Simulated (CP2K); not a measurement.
# CSe (SMILES [C][Se]) at GFN1-xTB, part 2 of 2

CP2K 2026.2. The steps go on from the part before.

**3. The distorted shape, same level**

Contents of calc.inp:

```
&GLOBAL
  PROJECT calc
  RUN_TYPE ENERGY
  PRINT_LEVEL MEDIUM
&END GLOBAL

&FORCE_EVAL
  METHOD QS
  &DFT
    &QS
      METHOD XTB
      EPS_DEFAULT 1.0E-10
      &XTB
        GFN_TYPE 1
        CHECK_ATOMIC_CHARGES F
      &END XTB
    &END QS
    &POISSON
      PERIODIC NONE
      POISSON_SOLVER ANALYTIC
    &END POISSON
    &SCF
      SCF_GUESS ATOMIC
      EPS_SCF 1.0E-07
      MAX_SCF 80
      ADDED_MOS 4
      &DIAGONALIZATION
        ALGORITHM STANDARD
      &END DIAGONALIZATION
      &MIXING
        METHOD BROYDEN_MIXING
        ALPHA 0.4
        NBUFFER 8
      &END MIXING
      &SMEAR ON
        METHOD FERMI_DIRAC
        ELECTRONIC_TEMPERATURE [K] 300
      &END SMEAR
    &END SCF
    # extra output
    &PRINT
      &MOMENTS
        PERIODIC F
        REFERENCE COM
        MAX_MOMENT 1
      &END MOMENTS
      &MO ON
        ENERGIES T
        OCCUPATION_NUMBERS T
        NDIGITS 6
        &EACH
          QS_SCF 0
        &END EACH
        ADD_LAST NUMERIC
      &END MO
      &HIRSHFELD OFF
      &END HIRSHFELD
    &END PRINT
  &END DFT
  # atoms, cell and kinds
  &SUBSYS
    &CELL
      ABC 16 16 17.9
      PERIODIC NONE
    &END CELL
    &COORD
      SCALED T
      C    0.50000000   0.50000000   0.44631285
      Se   0.50000000   0.50000000   0.55368715
    &END COORD
  &END SUBSYS
&END FORCE_EVAL
```

Launch:

```bash
$ OMP_NUM_THREADS=1 cp2k.psmp -i calc.inp > calc.out 2>&1
```

The log of the run:

```text
CP2K| version string:                                       CP2K version 2026.2
 CP2K| Input file name                                                  calc.inp

 GLOBAL| Basis set file name                                           BASIS_SET
 GLOBAL| Potential file name                                           POTENTIAL
 GLOBAL| Coordinate file name                                      __STD_INPUT__
 GLOBAL| Method name                                                        CP2K
 GLOBAL| Project name                                                       calc
 GLOBAL| Run type                                                         ENERGY
 GLOBAL| FFT library                                                       FFTW3
 GLOBAL| Diagonalization library                                       ScaLAPACK
 GLOBAL| Global print level                                               MEDIUM
 GLOBAL| Total number of message passing processes                             1
 GLOBAL| Number of threads for this process                                    1
 GLOBAL| CPU model name                                                  UNKNOWN

 CELL| Volume [angstrom^3]:                                          4582.400000
 CELL| Vector a [angstrom]:      16.000     0.000     0.000   |a| =    16.000000
 CELL| Vector b [angstrom]:       0.000    16.000     0.000   |b| =    16.000000
 CELL| Vector c [angstrom]:       0.000     0.000    17.900   |c| =    17.900000
 CELL| Angle (b,c), alpha [degree]:                                    90.000000
 CELL| Angle (a,c), beta  [degree]:                                    90.000000
 CELL| Angle (a,b), gamma [degree]:                                    90.000000
 CELL| Numerically orthorhombic:                                             YES
 CELL| Periodicity                                                          NONE

 GENERATE|  Preliminary Number of Bonds generated:                             0
 GENERATE|  Achieved consistency in connectivity generation.

 xTB| Parameter file                                             xTB1_parameters
 xTB| Basis expansion STO-NG                                                   6
 xTB| Basis expansion STO-NG for Hydrogen                                      4
 xTB| Repulsive pair potential accuracy                               0.1000E-09
 xTB| Repulsive enhancement factor                                      0.000000
 xTB| Halogen interaction potential                                            T
 xTB| Halogen interaction potential cutoff radius                         20.000
 xTB| Nonbonded interactions                                                   F
 xTB| vdW potential type:                                              DFTD3(BJ)
 xTB| D3 Dispersion: Parameter                                         dftd3.dat
 xTB| Huckel constants ks kp kd                        1.850     2.250     2.000
 xTB| Huckel constants ksp k2sh                                  2.080     2.850
 xTB| Mataga-Nishimoto exponent                                            2.000
 xTB| Repulsion potential exponent                                         1.500
 xTB| Coordination number scaling kcn(s) kcn(p) kc     0.006    -0.003    -0.005
 xTB| Electronegativity scaling                                           -0.007
 xTB| Halogen potential scaling kxr kx2                          1.300     0.440
 xTB| SCC mixer:                                                       AUTO
 xTB| tblite accuracy:                                                 1.000E+00
 xTB| tblite SCC mixer damping:                                            0.400
 xTB| tblite SCC mixer iterations:                                           250
 xTB| tblite SCC mixer memory:                                               250
 xTB| tblite SCC mixer solver:                                         GVD
 xTB| tblite SCC mixer omega0:                                         1.000E-02
 xTB| tblite SCC mixer min weight:                                     1.000E+00
 xTB| tblite SCC mixer max weight:                                     1.000E+05
 xTB| tblite SCC mixer weight factor:                                  1.000E-02

 vdW POTENTIAL|                                                   Pair Potential
 vdW POTENTIAL|          DFT-D3 (Version 3.1)
 vdW POTENTIAL|          Potential Form: S. Grimme et al, JCP 132: 154104 (2010)
 vdW POTENTIAL|          BJ Damping: S. Grimme et al, JCC 32: 1456 (2011)
 vdW POTENTIAL|          Cutoff Radius [Bohr]:                             15.00
 vdW POTENTIAL|          s6 Scaling Factor:                               1.0000
 vdW POTENTIAL|          a1 Damping Factor:                               0.6300
 vdW POTENTIAL|          s8 Scaling Factor:                               2.4000
 vdW POTENTIAL|          a2 Damping Factor:                               5.0000
 vdW POTENTIAL|          Cutoff for CN calculation:                   0.1000E-05

 ATOMIC KIND INFORMATION

  1. Atomic kind: C                                     Number of atoms:       1

     Orbital Basis Set                                             Carbon_STO-6G

       Number of orbital shell sets:                                           2
       Number of orbital shells:                                               2
       Number of primitive Cartesian functions:                               12
       Number of Cartesian basis functions:                                    4
       Number of spherical basis functions:                                    4
       Norm type:                                                              2

     AE Potential information for                                         Carbon
       Gaussian exponent of the core charge distribution:               3.373250
       Electronic configuration (s p d ...):                       2   2   0   0

  2. Atomic kind: Se                                    Number of atoms:       1

     Orbital Basis Set                                           Selenium_STO-6G

       Number of orbital shell sets:                                           3
       Number of orbital shells:                                               3
       Number of primitive Cartesian functions:                               18
       Number of Cartesian basis functions:                                   10
       Number of spherical basis functions:                                    9
       Norm type:                                                              2

     AE Potential information for                                       Selenium
       Gaussian exponent of the core charge distribution:               1.486326
       Electronic configuration (s p d ...):                       2   4   0   0

 MOLECULE KIND INFORMATION

 All atoms are their own molecule, skipping detailed information

 TOTAL NUMBERS AND MAXIMUM NUMBERS

  Total number of            - Atomic kinds:                                   2
                             - Atoms:                                          2
                             - Shell sets:                                     5
                             - Shells:                                         5
                             - Primitive Cartesian functions:                 30
                             - Cartesian basis functions:                     14
                             - Spherical basis functions:                     13

  Maximum angular momentum of the orbital basis functions:                     2

 MODULE QUICKSTEP: ATOMIC COORDINATES IN ANGSTROM

   Atom Kind Element         X             Y             Z       Z(eff)     Mass
      1    1 C     6      8.000000      8.000000      7.989000   4.0000  12.0107
      2    2 Se   34      8.000000      8.000000      9.911000   6.0000  78.9600

 SCF PARAMETERS         Density guess:                                    ATOMIC
                        --------------------------------------------------------
                        max_scf:                                              80
                        max_scf_history:                                       0
                        max_diis:                                              4
                        --------------------------------------------------------
                        eps_scf:                                        1.00E-07
                        eps_scf_history:                                0.00E+00
                        eps_diis:                                       1.00E-01
                        eps_eigval:                                     1.00E-05
                        --------------------------------------------------------
                        level_shift [a.u.]:                             0.000000
                        added MOs                                         4    0
                        --------------------------------------------------------
                        Mixing method:                            BROYDEN_MIXING
                                                charge density mixing in g-space
                        --------------------------------------------------------
                        Smear method:                                FERMI_DIRAC
                        Electronic temperature [K]:                        300.0
                        Electronic temperature [a.u.]:                  9.50E-04
                        Accuracy threshold:                             1.00E-10
                        --------------------------------------------------------
                        No outer SCF

 PW_GRID| Information for grid number                                          1
 PW_GRID| Cutoff [a.u.]                                                      1.0
 PW_GRID| spherical cutoff:                                                   NO
 PW_GRID|   Bounds   1             -7       7                Points:          15
 PW_GRID|   Bounds   2             -7       7                Points:          15
 PW_GRID|   Bounds   3             -7       7                Points:          15
 PW_GRID| Volume element (a.u.^3)   9.163         Volume (a.u.^3)     30923.5684
 PW_GRID| Grid span                                                    FULLSPACE

 POISSON| Solver                                                        ANALYTIC
 POISSON| Periodicity                                                       NONE

 Extrapolation method: initial_guess

 Number of electrons:                                                         10
 Number of occupied orbitals:                                                  5
 Number of molecular orbitals:                                                 9

 Number of orbital functions:                                                 13
 Number of independent orbital functions:                                     13

 SCF WAVEFUNCTION OPTIMIZATION

  Step     Update method      Time    Convergence         Total energy    Change
  ------------------------------------------------------------------------------
     1 NoMix/Diag. 0.40E+00    0.0     0.94641765        -5.1494050242 -5.15E+00
     2 Mixing/Diag.0.40E+00    0.0     0.34299276        -4.7938757995  3.56E-01
     3 Broy./Diag. 0.40E+00    0.0     0.52334634        -4.9000545214 -1.06E-01
     4 Broy./Diag. 0.40E+00    0.0     0.83952923        -4.7791162932  1.21E-01
     5 Broy./Diag. 0.40E+00    0.0     0.26662686        -5.2517931130 -4.73E-01
     6 Broy./Diag. 0.40E+00    0.0     0.36018775        -5.2645739880 -1.28E-02
     7 Broy./Diag. 0.40E+00    0.0     0.02228923        -5.2377463175  2.68E-02
     8 Broy./Diag. 0.40E+00    0.0     0.22612412        -5.2375695659  1.77E-04
     9 Broy./Diag. 0.40E+00    0.0     0.01209901        -5.2597951711 -2.22E-02
    10 Broy./Diag. 0.40E+00    0.0     0.01860453        -5.2591202451  6.75E-04
    11 Broy./Diag. 0.40E+00    0.0     0.00810133        -5.2602769685 -1.16E-03
    12 Broy./Diag. 0.40E+00    0.0     0.00046758        -5.2597636252  5.13E-04
    13 Broy./Diag. 0.40E+00    0.0     0.00151073        -5.2598050948 -4.15E-05
    14 Broy./Diag. 0.40E+00    0.0     0.00025043        -5.2599046088 -9.95E-05
    15 Broy./Diag. 0.40E+00    0.0     0.00003484        -5.2599209719 -1.64E-05
    16 Broy./Diag. 0.40E+00    0.0     0.00011341        -5.2599225793 -1.61E-06
    17 Broy./Diag. 0.40E+00    0.0     0.00002175        -5.2599152194  7.36E-06
    18 Broy./Diag. 0.40E+00    0.0     0.00000093        -5.2599138232  1.40E-06
    19 Broy./Diag. 0.40E+00    0.0     0.00000013        -5.2599137628  6.04E-08
    20 Broy./Diag. 0.40E+00    0.0     0.00000343        -5.2599137781 -1.54E-08
    21 Broy./Diag. 0.40E+00    0.0     0.00000010        -5.2599139989 -2.21E-07
    22 Broy./Diag. 0.40E+00    0.0     6.0974E-10        -5.2599140056 -6.70E-09

  *** SCF run converged in    22 steps ***

  Core Hamiltonian energy:                                     -5.26616390217283
  Repulsive potential energy:                                   0.00572016620300
  Electronic energy:                                            0.00087696670399
  DFTB3 3rd order energy:                                       0.00000186667895
  Dispersion energy:                                           -0.00034910305291
  Correction for halogen bonding:                               0.00000000000000
  Electronic entropic energy:                                  -0.00000000000000
  Fermi energy:                                                -0.36055367113182

  Total energy:                                                -5.25991400563979
  Total energy (extrapolated to T->0):                         -5.25991400563979

 MULLIKEN POPULATION ANALYSIS

  # Atom   Element   Kind        Atomic population                    Net charge
       1     C          1                 4.061047                     -0.061047
       2     Se         2                 5.938953                      0.061047
 # Total charge                          10.000000                      0.000000

 TB_DIPOLE| Dipole type                                             non-periodic
 TB_DIPOLE| Ref. Point [Bohr]      15.11780906      15.11780906      18.24954209
 TB_DIPOLE| Moment [a.u.]          -0.00000000      -0.00000000       0.22172745
 TB_DIPOLE| Moment [Debye]         -0.00000000      -0.00000000       0.56357491
 TB_DIPOLE| Derivative [a.u.]       0.00000000       0.00000000       0.00000000

 MO| EIGENVALUES AND OCCUPATION NUMBERS
 MO|
 MO|  Index      Eigenvalue [a.u.]        Eigenvalue [eV]             Occupation
 MO|      1              -0.877518             -23.878489               2.000000
 MO|      2              -0.530355             -14.431693               2.000000
 MO|      3              -0.423386             -11.520929               2.000000
 MO|      4              -0.423386             -11.520929               2.000000
 MO|      5              -0.416627             -11.337000               2.000000
 MO|      6              -0.326311              -8.879363               0.000000
 MO|      7              -0.326311              -8.879363               0.000000
 MO|      8              -0.179405              -4.881846               0.000000
 MO|      9              -0.049602              -1.349748               0.000000
 MO| Sum:                                                              10.000000
 MO| E(Fermi):           -0.360554 a.u.         -9.811164 eV
 MO| Band gap:            0.090317 a.u.          2.457637 eV

 ENERGY| Total FORCE_EVAL ( QS ) energy [hartree]             -5.259914005639786

 MEMORY| Estimated peak process memory [MiB]                                 150

 -------------------------------------------------------------------------------
 ----                             MULTIGRID INFO                            ----
 -------------------------------------------------------------------------------
 total grid count     :           930              cutoff [a.u.]            1.00

 -------------------------------------------------------------------------------
 -                                                                             -
 -                                T I M I N G                                  -
 -                                                                             -
 -------------------------------------------------------------------------------
 SUBROUTINE                       CALLS  ASD         SELF TIME        TOTAL TIME
                                MAXIMUM       AVERAGE  MAXIMUM  AVERAGE  MAXIMUM
 CP2K                                 1  1.0    0.005    0.005    0.106    0.106
 qs_init_subsys                       1  2.0    0.002    0.002    0.077    0.077
 qs_dispersion_pairpot_init           1  3.0    0.070    0.070    0.070    0.070
 qs_energies                          1  2.0    0.000    0.000    0.023    0.023
 scf_env_do_scf                       1  3.0    0.000    0.000    0.021    0.021
 scf_env_do_scf_inner_loop           22  4.0    0.001    0.001    0.021    0.021
 qs_scf_new_mos                      22  5.0    0.000    0.000    0.016    0.016
 calculate_dm_sparse                 23  6.0    0.000    0.000    0.012    0.012
 cp_dbcsr_plus_fm_fm_t               23  7.0    0.000    0.000    0.012    0.012
 dbcsr_multiply_generic              23  8.0    0.001    0.001    0.009    0.009
 make_m2s                            46  9.0    0.000    0.000    0.005    0.005
 dbcsr_complete_redistribute         70  8.3    0.001    0.001    0.002    0.002
 copy_dbcsr_to_fm                    24  5.9    0.000    0.000    0.002    0.002
 eigensolver                         23  6.0    0.001    0.001    0.002    0.002
 parser_read_line                   572  3.0    0.000    0.000    0.002    0.002
 -------------------------------------------------------------------------------

 -------------------------------------------------------------------------------
```

Wall time 0.36 s (1 thread of Arm Neoverse V1, shared host).

**4. Outcome**

What follows sums up all 2 parts.

Level: GFN1-xTB.

| quantity | value |
| --- | --- |
| first shape: total energy | -5.30335 Eh |
| first shape: dipole moment (from atomic charges alone) | 0.79 D |
| first shape: HOMO energy | -10.88 eV |
| first shape: LUMO energy | -8.16 eV |
| first shape: HOMO–LUMO gap | 2.72 eV |
| first shape: dispersion energy | -0.92 kJ/mol |
| distorted shape: total energy | -5.25991 Eh |
| distorted shape: dipole moment (from atomic charges alone) | 0.56 D |
| distorted shape: HOMO energy | -11.34 eV |
| distorted shape: LUMO energy | -8.88 eV |
| distorted shape: HOMO–LUMO gap | 2.46 eV |
| distorted shape: dispersion energy | -0.92 kJ/mol |
| energy change with the C1–Se2 bond stretched from 1.671 to 1.922 Å | 1.182 eV |

**Reading.** With the C1–Se2 bond stretched from 1.671 to 1.922 Å the energy rises by 1.18 eV (114 kJ/mol). The first shape isn't relaxed at this level, so the change isn't measured from a minimum. The dipole (first shape) comes from point charges on the atoms alone, without atomic dipoles, so it is partial. The dipole (distorted shape) comes from point charges on the atoms alone, without atomic dipoles, so it is partial.
